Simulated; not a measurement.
# CH₅AlOSi: geometry optimisation

Aim: relax CH₅AlOSi at this level.

The runs use an electronic-structure code; RKS PBE0-D4/def2-SVPD.

1 further run of the same task is left out (set aside as unsound or not needed).

## 1. Where the work starts

SMILES `[CH3][Al]1[O][SiH2]1`, 9 atoms, charge 0, spin multiplicity 1.

Atoms are counted from 1 here; the program's logs count them from 0.

Bond lengths: C1–Al2 1.953 Å, C1–H5 1.109 Å, C1–H6 1.109 Å, C1–H7 1.107 Å, Al2–O3 1.782 Å, Al2–Si4 2.306 Å, O3–Si4 1.752 Å, Si4–H8 1.508 Å, Si4–H9 1.508 Å. Angles: Al2–C1–H5 110.0°, Al2–C1–H6 110.0°, Al2–C1–H7 112.7°, H5–C1–H6 107.4°, H5–C1–H7 108.3°, H6–C1–H7 108.3°, C1–Al2–O3 130.5°, C1–Al2–Si4 179.2°, O3–Al2–Si4 48.7°, Al2–O3–Si4 81.5°, Al2–Si4–O3 49.8°, Al2–Si4–H8 126.3°, Al2–Si4–H9 126.3°, O3–Si4–H8 113.3°, O3–Si4–H9 113.3°, H8–Si4–H9 107.3°.

Coordinates:

```mol
CH5AlOSi
  3D, bonds by distance, orders not assigned

  9  9  0  0  0  0  0  0  0  0999 V2000
   -0.1836    1.5885   -1.2856 C   0  0
   -0.1513    0.0475   -0.0866 Al  0  0
    1.1928   -0.6780    0.8305 O   0  0
   -0.0830   -1.7668    1.3357 Si  0  0
    0.5260    1.4323   -2.1239 H   0  0
    0.1417    2.4992   -0.7420 H   0  0
   -1.1874    1.7786   -1.7110 H   0  0
    0.1653   -3.2017    0.9425 H   0  0
   -0.3321   -1.7457    2.8233 H   0  0
  1  2  8  0
  1  5  8  0
  1  6  8  0
  1  7  8  0
  2  3  8  0
  2  4  8  0
  3  4  8  0
  4  8  8  0
  4  9  8  0
M  END
```

## 2. Relaxation

The input, input.yaml:

```yaml
crystal:
  periodic: [false, false, false]
  atoms:
    - { symbol: C, position_ang: [-0.183561, 1.588463, -1.285639] }
    - { symbol: Al, position_ang: [-0.1513, 0.047492, -0.086573] }
    - { symbol: O, position_ang: [1.192793, -0.677964, 0.830485] }
    - { symbol: Si, position_ang: [-0.083026, -1.766755, 1.33572] }
    - { symbol: H, position_ang: [0.526036, 1.432265, -2.123879] }
    - { symbol: H, position_ang: [0.141668, 2.499154, -0.74201] }
    - { symbol: H, position_ang: [-1.187357, 1.77861, -1.711027] }
    - { symbol: H, position_ang: [0.165329, -3.201718, 0.94254] }
    - { symbol: H, position_ang: [-0.332084, -1.745747, 2.823283] }
basis:
  gaussian: { orbitals: def2-SVPD }
hamiltonian:
  xc: pbe0
  dispersion: d4
output:
  forces: true
relax:
  f_tol: 0.003
  max_steps: 120
```

Started as:

```sh
dft run input.yaml --threads 1 --pin off --max-ram 2560MiB --backend cpu --events-out ev --progress --plain --runs-dir out
```

What it wrote, shortened:

```text
Warning: RAYON_NUM_THREADS=1 ignored (pool sized by the plan → 1); use --threads N
[...]
Functional definition: PBE0
[...]
1164 factors; their error is unknown
[...]
mean field -17624.25927694 eV, -647.6795822757 hartree, gradient 3.3e-5 eV, S^2 0.000000; 0 other end points of the search recorded, 0 dependent functions left out
[...]
reference -17624.25931955 eV, -647.6795838413 hartree; 23, 23 occupied and 108, 108 virtual orbitals, 1164 factors
relax step   1: F+E_penalty+E_count = -17624.39494127 eV  Δ(F+E_penalty+E_count) = +0.000e0 eV  max|allowed force component| = 7.071e-1 eV/Å  Δτ_max = 0.0000 Å  (27 SCF iters, accepted)
[...]
relax step   4: F+E_penalty+E_count = -17624.41385591 eV  Δ(F+E_penalty+E_count) = -2.888e-5 eV  max|allowed force component| = 4.491e-3 eV/Å  Δτ_max = 0.0014 Å  (24 SCF iters, accepted)
[...]
relax step   5: F+E_penalty+E_count = -17624.41385926 eV  Δ(F+E_penalty+E_count) = -3.344e-6 eV  max|allowed force component| = 1.316e-3 eV/Å  Δτ_max = 0.0007 Å  (20 SCF iters, accepted)
1164 factors; their error is unknown
mean field -17624.27761630 eV, -647.6802562348 hartree, gradient 7.8e-5 eV, S^2 0.000000; 1 other end points of the search recorded, 0 dependent functions left out
[...]
reference -17624.27765903 eV, -647.6802578048 hartree; 23, 23 occupied and 108, 108 virtual orbitals, 1164 factors
Total energy: -17624.41390198 eV, -647.6852646410 hartree
Atom 0 at    -0.181135     1.577745    -1.276657 Å, force     0.001316     0.000172     0.000283 eV/Å
Atom 1 at    -0.136421     0.049107    -0.083146 Å, force    -0.000708     0.000291    -0.000364 eV/Å
Atom 2 at     1.181147    -0.680488     0.829849 Å, force     0.001003     0.000221     0.000100 eV/Å
Atom 3 at    -0.077067    -1.753938     1.327423 Å, force     0.000070    -0.000332     0.000334 eV/Å
Atom 4 at     0.519328     1.427298    -2.113709 Å, force    -0.000527    -0.000142     0.000108 eV/Å
Atom 5 at     0.138368     2.486767    -0.742249 Å, force    -0.000442    -0.000286    -0.000146 eV/Å
Atom 6 at    -1.181503     1.759691    -1.694745 Å, force    -0.000210    -0.000101     0.000016 eV/Å
Atom 7 at     0.159892    -3.178537     0.934385 Å, force    -0.000266     0.000225    -0.000063 eV/Å
Atom 8 at    -0.334111    -1.733846     2.801750 Å, force    -0.000236    -0.000048    -0.000267 eV/Å
Dipole moment:    -0.317297     0.316808    -0.329015 e Å
```

Run time: 29 s. Hardware: 1 thread of Arm Neoverse V2, shared host; peak memory 0.27 GiB.

Along the way:

```
step  energy from step 1 (eV)  largest force component (eV/Å)
   1                   0.0000                          0.7071
   2                  -0.0145                          0.4168
   3                  -0.0189                          0.0185
   4                  -0.0189                          0.0045
   5                  -0.0189                          0.0013
```

Distances of close pairs at the start and the end, largest changes first:

| bond | before (Å) | after (Å) | change (Å) |
| --- | --- | --- | --- |
| O3–Si4 | 1.752 | 1.727 | -0.025 |
| Al2–O3 | 1.782 | 1.761 | -0.020 |
| Al2–Si4 | 2.306 | 2.290 | -0.016 |
| C1–Al2 | 1.953 | 1.940 | -0.013 |
| Si4–H8 | 1.508 | 1.497 | -0.012 |
| Si4–H9 | 1.508 | 1.497 | -0.012 |
| C1–H6 | 1.109 | 1.102 | -0.008 |
| C1–H5 | 1.109 | 1.102 | -0.008 |

## 3. What came out

| quantity | value |
| --- | --- |
| energy gained | 0.0189 eV |
| root mean square move | 0.019 Å |
| dipole moment | 2.67 D |

What this shows: Bond lengths: C1–Al2 1.940 Å, C1–H5 1.102 Å, C1–H6 1.102 Å, C1–H7 1.099 Å, Al2–O3 1.761 Å, Al2–Si4 2.290 Å, O3–Si4 1.727 Å, Si4–H8 1.497 Å, Si4–H9 1.497 Å. Angles: Al2–C1–H5 110.2°, Al2–C1–H6 110.2°, Al2–C1–H7 112.7°, H5–C1–H6 107.3°, H5–C1–H7 108.2°, H6–C1–H7 108.2°, C1–Al2–O3 131.5°, C1–Al2–Si4 179.8°, O3–Al2–Si4 48.3°, Al2–O3–Si4 82.1°, Al2–Si4–O3 49.6°, Al2–Si4–H8 126.3°, Al2–Si4–H9 126.3°, O3–Si4–H8 113.6°, O3–Si4–H9 113.6°, H8–Si4–H9 107.4°. No frequencies were computed here.
